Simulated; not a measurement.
# Zn3B: one candidate structure, part 4 of 4

Aim: relax Zn3B from this start, Ni3Sn (D0_19) type (P6_3/mmc, No. 194), and see where it ends.

DFT PBE, scalar-relativistic, plane waves, PAW.

## Step 5: Variant: occupations.method tetrahedron, accuracy low, ecutwfc left out, width left out

Input file input.yaml:

```yaml
crystal:
  lattice:
    - [4.9026740556, 0.0, 0.0]
    - [-2.4513370278, 4.2458402787, 0.0]
    - [0.0, 0.0, 5.0941183433]
  atoms:
    - { symbol: Zn, position: [0.8319886306, 0.6639772612, 0.25] }
    - { symbol: Zn, position: [0.1680113694, 0.8319886306, 0.75] }
    - { symbol: Zn, position: [0.3360227388, 0.1680113694, 0.25] }
    - { symbol: Zn, position: [0.1680113694, 0.3360227388, 0.75] }
    - { symbol: Zn, position: [0.8319886306, 0.1680113694, 0.25] }
    - { symbol: Zn, position: [0.6639772612, 0.8319886306, 0.75] }
    - { symbol: B, position: [0.3333333333, 0.6666666667, 0.25] }
    - { symbol: B, position: [0.6666666667, 0.3333333333, 0.75] }
kpoints:
  mp_grid: { grid: [12, 12, 8] }
hamiltonian:
  xc: pbe
scf:
  occupations: { method: tetrahedron }
output:
  forces: true
  eigenvalues: true
  stress: true
accuracy: low
```

On the command line:

```bash
dft run input.yaml --threads 1 --pin off --max-ram 2560MiB --backend cpu --events-out ev --progress --plain --runs-dir out
```

Standard output, shortened:

```text
Warning: output.forces, output.stress, relax.cell or npt_langevin: where a Kohn–Sham band that disperses or a degenerate level is filled in part under the method tetrahedron, the forces or the stress that this run publishes need not agree with its energy (scf.occupations.method in the [...]
Warning: RAYON_NUM_THREADS=1 ignored (pool sized by the plan → 1); use --threads N
[...]
Pseudopotentials: kind: paw
Pseudopotential: Zn, paw, valence charge 12, recommended cutoff 420 eV (normal), Zn.paw
Pseudopotential: B, paw, valence charge 3, recommended cutoff 420 eV (normal), B.paw
[...]
  atom   2  Zn     0.00572976    -0.00330808    -0.00000000
  atom   3  Zn     0.00572976     0.00330808     0.00000000
  atom   4  Zn    -0.00000000     0.00661616     0.00000000
  atom   5  Zn    -0.00572976     0.00330808     0.00000000
  atom   6  Zn    -0.00572976    -0.00330808    -0.00000000
  atom   7  B     -0.00000000    -0.00000000     0.00000000
  atom   8  B      0.00000000     0.00000000    -0.00000000
[...]
--- Stress (GPa, compression-positive) ---
        0.047593       0.000000      -0.000000
        0.000000       0.047593      -0.000000
       -0.000000      -0.000000      -0.303243
  P = ⅓ Tr σ = -0.0694 GPa (-0.694 kbar)
--- Band table (eV; the first three rows and the last of 95) ---
[...]
```

Wall time 29 s (1 thread of Arm Neoverse V1, shared host); peak memory 0.57 GiB.

```
    run     ending        energy change  pressure (GPa)  gap (eV)  force (eV/Å)  cycles     time
 step 4  converged                    0             0.0      0.00          0.00       -  6.4 min
variant  converged  -0.4 meV/atom (σ→0)            -0.1      0.00          0.01       7     29 s
```

Changing the smearing and accuracy level hardly moves the energy: -0.4 meV/atom.

## Step 6: Results

The summary covers parts 1 to 4. Changes of volume or cell count from the first structure of part 1.

Formation energies count from the elements, computed with the same settings in runs not shown here.

| quantity | value |
| --- | --- |
| cell | a = 4.903 Å, b = 4.903 Å, c = 5.094 Å, α = 90.00°, β = 90.00°, γ = 120.00° |
| space group | P6_3/mmc (No. 194) |
| volume | 13.25 Å³/atom |
| gap on the mesh | none (metal) |
| formation energy from the elements | +0.602 eV/atom |

**Reading.** The space group stayed P6_3/mmc, and from the first guess the volume went from 12.35 to 13.25 Å³/atom. The formation energy of +0.60 eV/atom is positive, so the elements lie lower than this structure; another structure of the compound can lie lower.
